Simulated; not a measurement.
# SnP3: one candidate of a structure search, part 2 of 2

The task: take a trial cell of SnP3 to zero force and stress.

DFT PBE, scalar-relativistic, plane waves, PAW.

### Step 4. Relaxation on the finer mesh

The end of the coarse run is made exact in the group found at a tolerance of 0.06 Å and reduced to its primitive cell.

input.yaml reads:

```yaml
crystal:
  lattice:
    - [-1.8775401483, 1.8775401483, 5.2887882928]
    - [1.8775401483, -1.8775401483, 5.2887882928]
    - [1.8775401483, 1.8775401483, -5.2887882928]
  atoms:
    - { symbol: Sn, position: [0.0, 0.0, 0.0] }
    - { symbol: P, position: [0.7425756984, 0.7425756984, 0.0] }
    - { symbol: P, position: [0.2574243016, 0.2574243016, 0.0] }
    - { symbol: P, position: [0.5, 0.5, 0.0] }
basis:
  ecutwfc: 420
kpoints:
  mp_grid: { grid: [18, 18, 18] }
hamiltonian:
  xc: pbe
scf:
  occupations: { method: gaussian, width: 0.1 }
output:
  forces: true
  stress: true
  eigenvalues: true
  write_density: true
  write_potential: true
  elf: true
  volumetric_format: npy
relax:
  adjacent_minimum: "off"
  f_tol: 0.01
  max_steps: 80
  cell: { stress_tol: 0.05 }
```

Run with:

```sh
$ dft run input.yaml --threads 1 --pin off --max-ram 2560MiB --backend cpu --events-out ev --progress --plain --runs-dir out
```

Output:

```text
Warning: RAYON_NUM_THREADS=1 ignored (pool sized by the plan → 1); use --threads N
Engine: dft, x86_64-unknown-linux-gnu
Pseudopotentials: kind: paw
Pseudopotential: Sn, paw, valence charge 14, recommended cutoff 420 eV (normal), Sn.paw
Pseudopotential: P, paw, valence charge 5, recommended cutoff 420 eV (normal), P.paw
Functional definition: PBE
  parameter kappa = 0.804
  parameter beta = 0.06672455060314922
  exchange = pbe_x(kappa = kappa, mu = beta*pi^2/3)
  correlation = pbe_c(beta = beta)
Crystal: 4 atoms, lattice volume = 74.575 Å³
Basis set: ecut = 420 eV, 1453 PW (Γ), exchange–correlation on 80×80×80 points (8 copies of the dense FFT grid, shifted against one another)
Bands: 19, of which v1, the nominal top of the filled ones, is band 15 counted from 1 (14 counted from 0)
Symmetry: 16 space group operations
Space group: I4/mmm (ITA 139), of the structure as read, at distance tolerance 4.2e-5 Å
k-points: 480 of 5832
Non-local potential: Sn, projectors of the file, l = 0: 2, l = 1: 2, l = 2: 2, l = 3: 2
Non-local potential: P, projectors of the file, l = 0: 2, l = 1: 2, l = 2: 2
PAW form: soft (Blöchl's): semilocal exchange-correlation on the pseudo side does not see the compensation charge
PAW one-centre angular grid: Sn, 590 points (default); XC on 64 Gauss nodes
PAW one-centre angular grid: P, 110 points (default); XC on 64 Gauss nodes
Initial density: superposition of atomic densities (neutral atoms: chi_scale 0, normalization atom), corrected by the library's trained network
Initial wavefunctions: pseudopotential atomic-orbital guess
Functional: x = pbe(κ = 0.804, μ = 0.2195149727645171), c = pbe(β = 0.06672455060314922)
SCF iter   1: F=—  HF=-8290.440446 eV  |F-HF|=—  |Δ(HF+E_count)|=         —  Δρ=1.76e-3  dr2=2.19e-3  ethr=1.77e-3  ⟨swp⟩=7.0  Hψ=53504  notcnv=0
preconditioner: auto → Kerker (q_TF=auto, 2.331 Å⁻¹)  [metal: Δε(μ)=0.007 eV  Ē_g=13.899 eV  σ=0.100 eV  W_gap=0.04  n_scr=10 (ndim 8)  ℏωp=23.2 eV  f_vac=0.000  D(μ)=1.70/eV (n_scr^D=10)]
SCF iter   2: F=—  HF=-8290.438713 eV  |F-HF|=—  |Δ(HF+E_count)|=   1.73e-3  Δρ=9.38e-4  dr2=7.35e-4  ethr=7.54e-6  ⟨swp⟩=2.8  Hψ=21067  notcnv=0  defer=9
SCF iter   3: F=—  HF=-8290.438746 eV  |F-HF|=—  |Δ(HF+E_count)|=   3.30e-5  Δρ=3.73e-4  dr2=7.82e-5  ethr=2.54e-6  ⟨swp⟩=2.0  Hψ=15938  notcnv=0  defer=9
SCF iter   4: F=—  HF=-8290.438715 eV  |F-HF|=—  |Δ(HF+E_count)|=   3.14e-5  Δρ=1.50e-4  dr2=1.61e-5  ethr=2.70e-7  ⟨swp⟩=2.1  Hψ=14123  notcnv=0  defer=9
SCF iter   5: F=—  HF=-8290.438710 eV  |F-HF|=—  |Δ(HF+E_count)|=   4.28e-6  Δρ=3.29e-5  dr2=5.78e-7  ethr=5.54e-8  ⟨swp⟩=2.0  Hψ=15713  notcnv=0  defer=9
SCF iter   6: F=-8290.438711 eV  HF=-8290.438711 eV  |F-HF|=2.05e-8  |Δ(HF+E_count)|=   3.10e-7  Δρ=6.30e-6  dr2=2.91e-8  ethr=3.45e-10  ⟨swp⟩=13.5  Hψ=78488  notcnv=0
SCF 1 converged in 6 iterations: F = -8290.438711 eV  dr2 = 2.91e-8
relax step   1: F+E_penalty+E_count = -8290.43871077 eV  Δ(F+E_penalty+E_count) = +0.000e0 eV  max|allowed force component| = 3.795e-3 eV/Å  Δτ_max = 0.0000 Å  P = -0.174 GPa  Ω = 74.575 Å³  (6 SCF iters, dr2 threshold 1.00e-7 eV, accepted)
Crystal: 4 atoms, lattice volume = 74.405 Å³
Initial density: handed on by an earlier stage of this run
Initial wavefunctions: those handed on with the density
iter 1 solved again at ethr=1.72e-6 eV; its pass at ethr=3.10e-3 eV (dr2=5.00e-4 eV) is discarded
SCF iter   1: F=—  HF=-8290.446538 eV  |F-HF|=—  |Δ(HF+E_count)|=         —  Δρ=6.92e-4  dr2=5.09e-4  ethr=1.72e-6  ⟨swp⟩=2.2  Hψ=69148  notcnv=0
preconditioner: auto → Kerker (q_TF=auto, 2.332 Å⁻¹)  [metal: Δε(μ)=0.010 eV  Ē_g=13.914 eV  σ=0.100 eV  W_gap=0.06  n_scr=10 (ndim 8)  ℏωp=23.2 eV  f_vac=0.000  D(μ)=1.66/eV (n_scr^D=10)]
SCF iter   2: F=—  HF=-8290.446479 eV  |F-HF|=—  |Δ(HF+E_count)|=   5.87e-5  Δρ=4.20e-4  dr2=1.72e-4  ethr=1.72e-6  ⟨swp⟩=1.0  Hψ=9126  notcnv=0
SCF iter   3: F=—  HF=-8290.446455 eV  |F-HF|=—  |Δ(HF+E_count)|=   2.37e-5  Δρ=5.59e-5  dr2=2.24e-6  ethr=5.92e-7  ⟨swp⟩=2.2  Hψ=12270  notcnv=0
SCF iter   4: F=-8290.446456 eV  HF=-8290.446456 eV  |F-HF|=6.17e-8  |Δ(HF+E_count)|=   6.14e-7  Δρ=1.12e-5  dr2=1.73e-7  ethr=1.38e-9  ⟨swp⟩=13.9  Hψ=81287  notcnv=0
SCF 2 converged in 4 iterations: F = -8290.446456 eV  dr2 = 1.73e-7
  Residual-converged pass: ⟨swp⟩=1.0  Hψ=11062  notcnv=0  max |occ|·‖R‖ = 7.1e-9 eV (tolerance 1.0e-8 eV)  dr2=1.73e-7  dr2_onsite=8.39e-9  max |Δocc| = 7.5e-10
relax step   2: F+E_penalty+E_count = -8290.44645576 eV  Δ(F+E_penalty+E_count) = -7.745e-3 eV  max|allowed force component| = 1.454e-1 eV/Å  Δτ_max = 0.0075 Å  P = +0.016 GPa  Ω = 74.405 Å³  energy of the carried Pulay correction = +3.733e-5 eV  (4 SCF iters, dr2 threshold 4.00e-7 eV, accepted)
Crystal: 4 atoms, lattice volume = 74.024 Å³
iter 1 solved again at ethr=3.68e-6 eV; its pass at ethr=3.10e-3 eV (dr2=1.07e-3 eV) is discarded
SCF iter   1: F=—  HF=-8290.447393 eV  |F-HF|=—  |Δ(HF+E_count)|=         —  Δρ=1.26e-3  dr2=1.07e-3  ethr=3.68e-6  ⟨swp⟩=2.4  Hψ=67078  notcnv=0
preconditioner: auto → Kerker (q_TF=auto, 2.334 Å⁻¹)  [metal: Δε(μ)=0.002 eV  Ē_g=13.925 eV  σ=0.100 eV  W_gap=0.01  n_scr=10 (ndim 8)  ℏωp=23.2 eV  f_vac=0.000  D(μ)=1.68/eV (n_scr^D=10)]
SCF iter   2: F=—  HF=-8290.447266 eV  |F-HF|=—  |Δ(HF+E_count)|=   1.27e-4  Δρ=7.71e-4  dr2=4.11e-4  ethr=3.68e-6  ⟨swp⟩=1.0  Hψ=9134  notcnv=0
SCF iter   3: F=—  HF=-8290.447203 eV  |F-HF|=—  |Δ(HF+E_count)|=   6.33e-5  Δρ=6.82e-5  dr2=2.46e-6  ethr=1.42e-6  ⟨swp⟩=2.5  Hψ=13062  notcnv=0
SCF iter   4: F=—  HF=-8290.447208 eV  |F-HF|=—  |Δ(HF+E_count)|=   5.33e-6  Δρ=1.99e-5  dr2=3.80e-7  ethr=1.38e-9  ⟨swp⟩=14.2  Hψ=84401  notcnv=0
SCF iter   5: F=-8290.447208 eV  HF=-8290.447208 eV  |F-HF|=5.84e-10  |Δ(HF+E_count)|=   9.11e-8  Δρ=6.23e-6  dr2=3.63e-8  ethr=1.31e-9  ⟨swp⟩=8.3  Hψ=64301  notcnv=0
SCF 3 converged in 5 iterations: F = -8290.447208 eV  dr2 = 3.63e-8
relax step   3: F+E_penalty+E_count = -8290.44720802 eV  Δ(F+E_penalty+E_count) = -7.523e-4 eV  max|allowed force component| = 1.047e-1 eV/Å  Δτ_max = 0.0290 Å  P = +0.558 GPa  Ω = 74.024 Å³  energy of the carried Pulay correction = +1.321e-4 eV  (5 SCF iters, dr2 threshold 4.00e-7 eV, accepted)
Crystal: 4 atoms, lattice volume = 74.539 Å³
iter 1 solved again at ethr=7.20e-7 eV; its pass at ethr=3.10e-3 eV (dr2=2.09e-4 eV) is discarded
SCF iter   1: F=—  HF=-8290.449385 eV  |F-HF|=—  |Δ(HF+E_count)|=         —  Δρ=5.82e-4  dr2=2.51e-4  ethr=7.20e-7  ⟨swp⟩=3.1  Hψ=64740  notcnv=0
preconditioner: auto → Kerker (q_TF=auto, 2.331 Å⁻¹)  [metal: Δε(μ)=0.001 eV  Ē_g=13.903 eV  σ=0.100 eV  W_gap=0.01  n_scr=10 (ndim 8)  ℏωp=23.2 eV  f_vac=0.000  D(μ)=1.65/eV (n_scr^D=10)]
SCF iter   2: F=—  HF=-8290.449351 eV  |F-HF|=—  |Δ(HF+E_count)|=   3.46e-5  Δρ=3.54e-4  dr2=9.30e-5  ethr=7.20e-7  ⟨swp⟩=1.0  Hψ=9139  notcnv=0
SCF iter   3: F=—  HF=-8290.449336 eV  |F-HF|=—  |Δ(HF+E_count)|=   1.49e-5  Δρ=3.85e-5  dr2=9.72e-7  ethr=3.21e-7  ⟨swp⟩=2.4  Hψ=13139  notcnv=0
SCF iter   4: F=-8290.449337 eV  HF=-8290.449336 eV  |F-HF|=6.78e-8  |Δ(HF+E_count)|=   7.10e-7  Δρ=1.04e-5  dr2=1.06e-7  ethr=1.38e-9  ⟨swp⟩=13.6  Hψ=78159  notcnv=0
SCF 4 converged in 4 iterations: F = -8290.449337 eV  dr2 = 1.06e-7
relax step   4: F+E_penalty+E_count = -8290.44933655 eV  Δ(F+E_penalty+E_count) = -2.129e-3 eV  max|allowed force component| = 2.106e-3 eV/Å  Δτ_max = 0.0116 Å  P = -0.091 GPa  Ω = 74.539 Å³  energy of the carried Pulay correction = +6.102e-8 eV  (4 SCF iters, dr2 threshold 4.00e-7 eV, accepted)
Crystal: 4 atoms, lattice volume = 74.452 Å³
iter 1 solved again at ethr=7.38e-9 eV; its pass at ethr=3.10e-3 eV (dr2=2.14e-6 eV) is discarded
SCF iter   1: F=—  HF=-8290.449381 eV  |F-HF|=—  |Δ(HF+E_count)|=         —  Δρ=4.93e-5  dr2=2.32e-6  ethr=7.38e-9  ⟨swp⟩=3.3  Hψ=63032  notcnv=0
preconditioner: auto → Kerker (q_TF=auto, 2.332 Å⁻¹)  [metal: Δε(μ)=0.001 eV  Ē_g=13.907 eV  σ=0.100 eV  W_gap=0.00  n_scr=10 (ndim 8)  ℏωp=23.2 eV  f_vac=0.000  D(μ)=1.65/eV (n_scr^D=10)]
SCF iter   2: F=—  HF=-8290.449383 eV  |F-HF|=—  |Δ(HF+E_count)|=   1.81e-6  Δρ=2.93e-5  dr2=7.11e-7  ethr=7.38e-9  ⟨swp⟩=1.0  Hψ=9132  notcnv=0
SCF iter   3: F=—  HF=-8290.449383 eV  |F-HF|=—  |Δ(HF+E_count)|=   5.54e-8  Δρ=5.83e-6  dr2=3.44e-8  ethr=2.45e-9  ⟨swp⟩=2.3  Hψ=12011  notcnv=0
SCF iter   4: F=-8290.449383 eV  HF=-8290.449383 eV  |F-HF|=4.78e-10  |Δ(HF+E_count)|=   4.79e-9  Δρ=1.47e-6  dr2=2.25e-9  ethr=7.34e-11  ⟨swp⟩=10.0  Hψ=61001  notcnv=0
SCF 5 converged in 4 iterations: F = -8290.449383 eV  dr2 = 2.25e-9
relax step   5: F+E_penalty+E_count = -8290.44938258 eV  Δ(F+E_penalty+E_count) = -4.603e-5 eV  max|allowed force component| = 1.041e-3 eV/Å  Δτ_max = 0.0004 Å  P = +0.006 GPa  Ω = 74.452 Å³  energy of the carried Pulay correction = +2.273e-5 eV  (4 SCF iters, dr2 threshold 2.13e-8 eV, accepted)
Initial wavefunctions: pseudopotential atomic-orbital guess (no wavefunctions were taken with the density)
iter 1 solved again at ethr=3.86e-7 eV; its pass at ethr=3.10e-3 eV (dr2=1.12e-4 eV) is discarded
SCF iter   1: F=—  HF=-8290.449385 eV  |F-HF|=—  |Δ(HF+E_count)|=         —  Δρ=1.57e-5  dr2=2.40e-8  ethr=3.86e-7  ⟨swp⟩=4.3  Hψ=81808  notcnv=0
eigensolver tolerance schedule: the retry pair's looser diagonalisation over-reported the residual by 4664.87 of it (diagonalisation noise at 1.38 of the residual, at the tolerance the schedule requests for it); recorded, not acted on — ethr = c·dr2/N_el stays at c = 1.0e-1
preconditioner: auto → Kerker (q_TF=auto, 2.332 Å⁻¹)  [metal: Δε(μ)=0.001 eV  Ē_g=13.907 eV  σ=0.100 eV  W_gap=0.01  n_scr=10 (ndim 8)  ℏωp=23.2 eV  f_vac=0.000  D(μ)=1.65/eV (n_scr^D=10)]
SCF iter   2: F=—  HF=-8290.449387 eV  |F-HF|=—  |Δ(HF+E_count)|=   1.87e-6  Δρ=8.45e-6  dr2=7.33e-9  ethr=8.26e-11  ⟨swp⟩=3.6  Hψ=21417  notcnv=0
SCF iter   3: F=—  HF=-8290.449387 eV  |F-HF|=—  |Δ(HF+E_count)|=   3.94e-8  Δρ=1.39e-6  dr2=5.69e-10  ethr=2.53e-11  ⟨swp⟩=2.0  Hψ=16176  notcnv=0
SCF iter   4: F=—  HF=-8290.449387 eV  |F-HF|=—  |Δ(HF+E_count)|=  2.18e-10  Δρ=4.83e-7  dr2=1.22e-10  ethr=1.96e-12  ⟨swp⟩=2.0  Hψ=15987  notcnv=0
SCF iter   5: F=-8290.449387 eV  HF=-8290.449387 eV  |F-HF|=0.00e0  |Δ(HF+E_count)|=  3.64e-12  Δρ=1.54e-7  dr2=2.08e-11  ethr=1.00e-12  ⟨swp⟩=8.8  Hψ=55460  notcnv=0
SCF 6 converged in 5 iterations: F = -8290.449387 eV  dr2 = 2.08e-11
relax step   6: F+E_penalty+E_count = -8290.44938695 eV  Δ(F+E_penalty+E_count) = -4.374e-6 eV  max|allowed force component| = 1.105e-3 eV/Å  Δτ_max = 0.0000 Å  P = +0.006 GPa  Ω = 74.452 Å³  stress off target by 9.19e-3 GPa  SCF on the basis re-selected at this cell (its energy is not comparable with the rows above)  (5 SCF iters)
basis re-selected at this cell: Δ(F+E_penalty+E_count) = -4.374e-6 eV, ΔP = -0.000 GPa vs the last step (what re-selecting the basis moved, of the pressure what is left beyond the Pulay correction that the steps carried, after the strain that the cell walked since its last selection, with what the two solves' SCF thresholds leave and, on support functions, any second-order correction that the steps lacked; it is no measure of the basis error at this ecutwfc). This SCF's stress stands 9.19e-3 GPa from its target on what of the cell is left free (relax.cell.stress_tol is 5.00e-2 GPa) and its largest allowed force component is 1.10e-3 eV/Å (relax.f_tol is 1.00e-2 eV/Å): within both
SCF converged after 5 iterations
Free energy (F): -8290.449387 eV
Harris-Foulkes:  -8290.449387 eV  (|F-HF|=0.00e0)
Internal energy: -8290.441123 eV  (E = F + TS)
E sigma→0 (E₀):  -8290.445255 eV
Entropy (-TS):   -0.008264 eV (-2.066 meV/atom)
Fermi energy:    9.993174 eV
--- Per-component energies (eV) ---
  E_band       = -35.885774
  E_kinetic    = 394.798258
  E_local      = -1148.071101  (includes V_loc(G=0)·N_el)
  E_nonlocal   = 68.937675
  E_hartree    = 652.840580
  E_xc         = -565.863851
  E_vxc        = -277.240563  (∫ρ·V_xc dr)
  E_paw        = -5845.591148  (= ΣΔE_a)
  E_vpaw       = -379.991128  (= ΣTr[D̂ρ^β])
  E_aug_tail   = 0.000009  (compensation charges beyond the density's cutoff)
  E_ewald      = -1847.491546
  E_smearing   = -0.008264  (= −TS)
  E_closure    = 0.000000  (closes the sum)
  Σ components = -8290.449387   (vs F -8290.449387, Δ=0.00e0)
--- Forces (eV/Å), atoms counted from 1 ---
  atom   1  Sn     0.00000000     0.00000000     0.00000000
  atom   2  P      0.00000000     0.00000000    -0.00110459
  atom   3  P      0.00000000     0.00000000     0.00110459
  atom   4  P      0.00000000     0.00000000     0.00000000
  max |Σ_I F_I| component: 2.78e-17 eV/Å
--- Stress (GPa, compression-positive) ---
        0.009190       0.000000       0.000000
        0.000000       0.009190       0.000000
        0.000000       0.000000      -0.001489
  P = ⅓ Tr σ = 0.0056 GPa (0.056 kbar)
--- Band table (eV; the first three rows and the last of 480) ---
  k-point 0: bands = ["-11.5985", "-11.5741", "-11.5583", "-11.5085", "-11.5085", "-4.2961", "-0.4392", "2.5425", "3.7042", "5.6220", "6.7534", "6.7534", "7.1218", "7.1218", "13.2129", "13.5269", "13.5834", "13.5901", "14.1823"]
  k-point 1: bands = ["-11.5968", "-11.5716", "-11.5601", "-11.5090", "-11.5090", "-4.2395", "-0.3909", "2.4724", "3.5939", "5.1348", "6.6291", "6.9869", "7.0872", "7.7125", "13.3851", "13.4521", "13.4728", "13.5124", "13.7437"]
  k-point 2: bands = ["-11.5919", "-11.5654", "-11.5646", "-11.5105", "-11.5103", "-4.0702", "-0.2482", "2.1890", "3.5144", "4.3772", "6.3075", "6.6339", "7.9060", "8.7488", "11.9233", "13.2928", "13.3015", "14.0582", "14.1159"]
  k-point 479: bands = ["-11.5962", "-11.5741", "-11.5583", "-11.5080", "-11.5080", "-3.1715", "-2.9011", "2.8185", "5.8518", "5.8518", "7.1279", "7.3443", "8.6145", "8.6145", "9.0857", "9.6856", "12.2042", "14.0440", "14.0440"]
--- Relaxed structure (5 steps of the walk, 5 accepted, 1 SCFs on fresh bases) ---
  F+E_penalty+E_count = -8290.44938695 eV   max|allowed force component| = 1.105e-3 eV/Å   (the final SCF, on the basis selected at the relaxed cell)
  cell:  # Å, volume = 74.4517 Å³
    - [-1.88968392559298, 1.88968392559298, 5.212382136643191]
    - [1.88968392559298, -1.88968392559298, 5.212382136643191]
    - [1.88968392559298, 1.88968392559298, -5.212382136643191]
  atoms:
    - { symbol: Sn, position: [1.6656258794546991e-19, 1.665625879454695e-19, -8.748746584403721e-34] }
    - { symbol: P, position: [0.7416839409829129, 0.7416839409829129, 5.43427108856868e-34] }
    - { symbol: P, position: [0.2583160590170871, 0.2583160590170871, -4.209893766208496e-34] }
    - { symbol: P, position: [0.49999999999999994, 0.49999999999999994, 3.645764497548378e-33] }
```

Wall time 9.4 min (1 thread of Intel Xeon at 2.50GHz (Skylake/Cascade Lake), shared host); peak memory 0.87 GiB.

Relaxation path:

```
step  E - E(step 1) (eV/cell)  largest force component (eV/Å)  pressure (GPa)  volume (Å³)
   1                   0.0000                          0.0038           -0.17        74.58
   2                  -0.0077                          0.1454            0.02        74.41
   3                  -0.0085                          0.1047            0.56        74.02
   4                  -0.0106                          0.0021           -0.09        74.54
   5                  -0.0107                          0.0010            0.01        74.45
   6                  -0.0107                          0.0011            0.01        74.45
```

Step 1 is the start. Step 6 repeats the geometry before it on a plane-wave basis chosen anew for that cell, so its energy need not be comparable with the rows above.

Lengths and angles in the start's conventional setting:

|  | before | after | change |
| --- | --- | --- | --- |
| a (Å) | 3.755 | 3.779 | +0.6 % |
| b (Å) | 3.755 | 3.779 | +0.6 % |
| c (Å) | 10.578 | 10.425 | -1.4 % |
| volume (Å³/atom) | 18.64 | 18.61 | -0.2 % |
| shortest distance (Å) | 2.566 | 2.519 | -1.8 % |
| space group (0.01 Å) | I4/mmm | I4/mmm | same |

The run keeps the 16 symmetry operations of the start, so it could not have lowered the symmetry.

Axes a, b and c in the maps are those of this run's conventional cell (a, b, c = 3.779, 3.779, 10.425 Å).

Density in a lattice plane of the grid's cell (edges 3.78 and 10.42 Å, at 0.000 of the third edge), which holds Sn and P.

Ten even steps from '0' (0.03 e/Å³) to '9' (16.66 e/Å³):
```
31000001
00000000
00000000
00000000
00000000
00000000
00000000
00000000
00000000
00000000
00000000
00000000
00000000
00000000
00000000
00000000
00000000
00000000
31000001
93000003
```
Columns run along the first of these edges and rows up along the second, over one cell in 8 and 20 even steps from the bottom left corner. Atoms in the plane (fractional): Sn at (0.00, 0.00), P at (0.00, 0.74), P at (0.00, 0.26), P at (0.00, 0.50).

ELF in the same plane.

Ten even steps from ' ' (0.00) to '@' (0.84):
```
..::--::  ::--::
==--::      ::--
@@##--      --##
%%@@##::  ::##@@
  --%%--  --%%--
--##%%::  ::%%##
@@%%==      ==%%
%%##--      --##
==##%%--  --%%##
  ==@@==..==@@==
==##%%--  --%%##
%%##--      --##
@@%%==      ==%%
--##%%::  ::%%##
  --%%--  --%%--
%%@@##::  ::##@@
@@##--      --##
==--::      ::--
..::--::  ::--::
    --::..::--  
```
Columns run along the first of these edges and rows up along the second, over one cell in 8 and 20 even steps from the bottom left corner. Atoms in the plane (fractional): Sn at (0.00, 0.00), P at (0.00, 0.74), P at (0.00, 0.26), P at (0.00, 0.50).

Both are smooth fields of the valence electrons: close to the nuclei they are not physical.

Maxima of ELF outside the ion cores: 0.88 in the shell around P, 0.8 Å from P.

### Step 5. Changed: dispersion d3bj, occupations.method methfessel_paxton, occupations.width 0.3

input.yaml reads:

```yaml
crystal:
  lattice:
    - [-1.8896839256, 1.8896839256, 5.2123821366]
    - [1.8896839256, -1.8896839256, 5.2123821366]
    - [1.8896839256, 1.8896839256, -5.2123821366]
  atoms:
    - { symbol: Sn, position: [0.0, 0.0, 0.0] }
    - { symbol: P, position: [0.741683941, 0.741683941, 0.0] }
    - { symbol: P, position: [0.258316059, 0.258316059, 0.0] }
    - { symbol: P, position: [0.5, 0.5, 0.0] }
basis:
  ecutwfc: 420
kpoints:
  mp_grid: { grid: [18, 18, 18] }
hamiltonian:
  xc: pbe
  dispersion: d3bj
scf:
  occupations: { method: methfessel_paxton, width: 0.3 }
output:
  forces: true
  eigenvalues: true
  stress: true
```

Run with:

```sh
$ dft run input.yaml --threads 1 --pin off --max-ram 2560MiB --backend cpu --events-out ev --progress --plain --runs-dir out
```

Output, cut to the lines that bear on the results:

```text
Warning: RAYON_NUM_THREADS=1 ignored (pool sized by the plan → 1); use --threads N
[...]
[... 4 set-up lines as earlier in the session ...]
[...]
Crystal: 4 atoms, lattice volume = 74.452 Å³
Basis set: ecut = 420 eV, 1453 PW (Γ), FFT grids on a1+a3, a2+a3, a3, exchange–correlation on 54×54×80 points (8 copies of the dense FFT grid, shifted against one another)
Bands: 19, of which v1, the nominal top of the filled ones, is band 15 counted from 1 (14 counted from 0)
[... 2 set-up lines as earlier in the session ...]
k-points: 480 of 5832
[...]
Free energy (F): -8292.146089 eV
[...]
E sigma→0 (E₀):  -8292.145737 eV
Entropy (-TS):   -0.001411 eV (-0.353 meV/atom)
Fermi energy:    9.990734 eV
[...]
--- Forces (eV/Å), atoms counted from 1 ---
  atom   1  Sn     0.00000000     0.00000000     0.00000000
  atom   2  P      0.00000000    -0.00000000     0.01396847
  atom   3  P      0.00000000     0.00000000    -0.01396847
  atom   4  P     -0.00000000     0.00000000    -0.00000000
[...]
--- Stress (GPa, compression-positive) ---
       -3.707476      -0.000000       0.000000
       -0.000000      -3.707476       0.000000
       -0.000000      -0.000000      -3.770476
  P = ⅓ Tr σ = -3.7285 GPa (-37.285 kbar)
--- Band table (eV; the first three rows and the last of 480) ---
  k-point 0: bands = ["-11.6012", "-11.5764", "-11.5607", "-11.5112", "-11.5112", "-4.2958", "-0.4387", "2.5429", "3.7047", "5.6213", "6.7545", "6.7545", "7.1217", "7.1217", "13.2138", "13.5272", "13.5839", "13.5897", "14.1833"]
[...]
```

It took 74 s on 1 thread of Intel Xeon at 2.50GHz (Skylake/Cascade Lake), shared host; peak memory 0.76 GiB.

| run | ending | energy change | pressure (GPa) | gap (eV) | force (eV/Å) | cycles | time |
| --- | --- | --- | --- | --- | --- | --- | --- |
| step 4 | converged | 0 | 0.0 | 0.00 | 0.00 | - | 9.4 min |
| variant | converged | -425.1 meV/atom (σ→0) (offset of the dispersion model) | -3.7 | 0.00 | 0.01 | 6 | 74 s |

Changing the dispersion term and smearing moves the energy by -425.1 meV/atom (σ→0 values), and the pressure goes from 0.0 to -3.7 GPa.

### Step 6. Results

The summary covers parts 1 to 2. Changes of volume or cell count from the first structure of part 1.

| quantity | value |
| --- | --- |
| symmetry at the end (tolerance 0.05 Å) | space group I4/mmm (No. 139) |
| conventional cell | a = 3.779 Å, b = 3.779 Å, c = 10.425 Å, α = 90.00°, β = 90.00°, γ = 90.00° |
| volume | 18.61 Å³/atom |
| energy over the elements, grey Sn, black P | +0.20 eV/atom |
| gap on the mesh | none (metal) |

The space group I4/mmm (No. 139) is kept, and the volume per atom shrinks by 30.6 % from the first guess. The formation energy is positive, so the separate elements lie lower. No finished test with a distortion of lower symmetry is shown, so the end may be a saddle point.
